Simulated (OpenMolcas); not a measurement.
# A workflow on O

Aim: a series of 9 runs (ROHF/def2-TZVP, CASSCF(6,4)/def2-TZVP, CASPT2(6,4)/def2-TZVP, CASPT2[IPEA 0](6,4)/def2-TZVP, SC-NEVPT2(6,4)/def2-TZVP, PC-NEVPT2(6,4)/def2-TZVP, MC-PDFT[tPBE](6,4)/def2-TZVP, MC-PDFT[ftPBE](6,4)/def2-TZVP, and more) of O. 

The calculation is run with OpenMolcas 26.06.

52 further runs of the same task are left out: 52 set aside as unsound or not needed.

## Step 1: The energy at ROHF/def2-TZVP (run 1)

Input file step1.inp:

```
>>> EXPORT MOLCAS_PRINT=2

&GATEWAY
 BasLib
 $CurrDir
 Coord
 1
 angstrom
 O        0.000000       0.000000       0.000000
 Basis
 def2-TZVP
 Group
 NoSym

&SEWARD

&SCF
 UHF
 Spin
 3
 PrOrbitals
 1 1

&RASSCF
 FileOrb
 $Project.UnaOrb
 Spin
 3
 Nactel
 2 0 0
 Inactive
 3
 Ras2
 2
 OutOrbitals
 Canonical
 OrbListing
 Few
```

The basis set def2-TZVP is read from a file made from the Basis Set Exchange's data (not shown).

The run is started by

```bash
$ export MOLCAS_MEM=1860
$ pymolcas step1.inp > step1.log
```

The log of the run:

```text
--- Start Module: gateway ---
[...]
--- Stop Module: gateway /rc=_RC_ALL_IS_WELL_ ---
[...]
      Basis functions           31
[...]
--- Start Module: scf ---
[...]
       Convergence after  21 Iterations
[...]
::    Total SCF energy                                -74.8156250913
[...]
      Total spin, S                                     1.0027398021
[...]
--- Stop Module: scf /rc=_RC_ALL_IS_WELL_ ---
--- Start Module: rasscf ---
[...]
      Number of active orbitals                  2
[...]
      Spin quantum number                      1.0
[...]
      Active orbitals                            2
[...]
      Number of CSFs                             1
[...]
      Number of root(s) required                 1
[...]
      Convergence after  7 iterations
[...]
      printout of CI-coefficients larger than  0.05 for root  1
      energy=     -74.809365
      conf/sym  11     Coeff  Weight
             1  uu   1.00000 1.00000
      Natural orbitals and occupation numbers for root  1
      sym 1:   1.000000   1.000000
      ************************************************************************************************************************
      *                                                    Final results                                                     *
[...]
::    RASSCF root number  1 Total energy:    -74.80936473
[...]
      Total electronic charge=    8.000000
      Total            charge=   -0.000000
[...]
      Dipole Moment (debye):
      Origin of the operator (angstrom)=    0.0000    0.0000    0.0000
                   X=  2.0921E-11               Y= -4.6173E-12               Z= -4.2002E-12           Total=  2.1832E-11
      Quadrupole Moment (debye*angstrom):
[...]
--- Stop Module: rasscf /rc=_RC_ALL_IS_WELL_ ---
[...]
```

It took 2.6 s on 1 thread of Arm Neoverse V1, shared host; peak memory 0.37 GiB.

## Step 2: The O atom: the energy at CASSCF(6,4)/def2-TZVP (run 2)

Input file step2.input:

```
&GATEWAY
  BasLib=$CurrDir
  Coord
  1
  angstrom
  O        0.000000       0.000000       0.000000
  Basis=def2-TZVP
  Group=NoSym

&SEWARD

&RASSCF
  FileOrb=$CurrDir/step1.RasOrb
  Spin=3
  Nactel=6 0 0
  Inactive=1
  Ras2=4
  OrbListing=Few
```

The basis set def2-TZVP is read from a file made from the Basis Set Exchange's data (not shown).

Run the same way, it converges to -74.80936 Eh (log not shown).

Runs 3 to 6 aren't shown in full; the table further down has their settings and results.

## Step 3: The O atom: the energy at MC-PDFT[tPBE](6,4)/def2-TZVP (run 7)

Input file step7.input:

```
* O MC-PDFT
>>> EXPORT MOLCAS_PRINT=2

&GATEWAY
  BasLib=$CurrDir
  Coord
  1
  angstrom
  O        0.000000       0.000000       0.000000
  Basis=def2-TZVP
  Group=NoSym

&SEWARD

&RASSCF
  FileOrb=$CurrDir/step2.RasOrb
  Spin=3
  Nactel=6 0 0
  Inactive=1
  Ras2=4
  OrbListing=Few

&MCPDFT
  KSDFT=T:PBE
```

The basis set def2-TZVP is read from a file made from the Basis Set Exchange's data (not shown).

Run the same way, it converges to -74.99444 Eh (log not shown).

Run 8 isn't shown in full; the table further down has it.

## Step 4: The O atom: a single-point energy at MRCI(6,4)/def2-TZVP (run 9)

Input file step9.input:

```
* O MRCI
>>> EXPORT MOLCAS_PRINT=2

&GATEWAY
 BasLib
 $CurrDir
 Coord
 1
 angstrom
 O        0.000000       0.000000       0.000000
 Basis
 def2-TZVP
 Group
 NoSym

&SEWARD

&RASSCF
 FileOrb
 $CurrDir/step2.RasOrb
 Spin
 3
 Nactel
 6 0 0
 Inactive
 1
 Ras2
 4
 OrbListing
 Few

&MOTRA
 LumOrb
 Frozen
 1

&GUGA
 Electrons
 6
 Spin
 3
 Inactive
 0
 Active
 4
 CIAll
 1

&MRCI
 SDCI
```

The basis set def2-TZVP is read from a file made from the Basis Set Exchange's data (not shown).

Run the same way, it converges to -74.97158 Eh (log not shown).

## Step 5: The series

```tsv
run	level	active rule	inactive	energy (Eh)	dipole moment (D) of the reference	wall time
1	ROHF/def2-TZVP	–	–	-74.809365	0.00	2.6 s
2	CASSCF(6,4)/def2-TZVP	full valence	1	-74.809365	0.00	1.6 s
3	CASPT2(6,4)/def2-TZVP	full valence	1	-74.961945	0.00	1.8 s
4	CASPT2[IPEA 0](6,4)/def2-TZVP	full valence	1	-74.967023	0.00	1.8 s
5	SC-NEVPT2(6,4)/def2-TZVP	full valence	1	-74.946656	0.00	1.8 s
6	PC-NEVPT2(6,4)/def2-TZVP	full valence	1	-74.946934	0.00	1.8 s
7	MC-PDFT[tPBE](6,4)/def2-TZVP	full valence	1	-74.994444	0.00	1.9 s
8	MC-PDFT[ftPBE](6,4)/def2-TZVP	full valence	1	-75.018546	0.00	2 s
9	MRCI(6,4)/def2-TZVP	full valence	1	-74.971581	0.00	2 s
```

## Step 6: What came out

| quantity | value |
| --- | --- |
| O atom, run 9: total energy | -74.97158 Eh |
| O atom, run 9: dipole moment (CASSCF density) | 0.00 D |

What this shows: Below the ROHF energy at the same shape and in the same basis (def2-TZVP): CASSCF(6,4) +0.0 mEh; CASPT2(6,4) -152.6 mEh; CASPT2[IPEA 0](6,4) -157.7 mEh; SC-NEVPT2(6,4) -137.3 mEh; PC-NEVPT2(6,4) -137.6 mEh; MRCI(6,4) -162.2 mEh. Active-space methods hold only the correlation inside their space unless a perturbation or CI step follows. All runs together took 17 s, the longest 2.6 s.
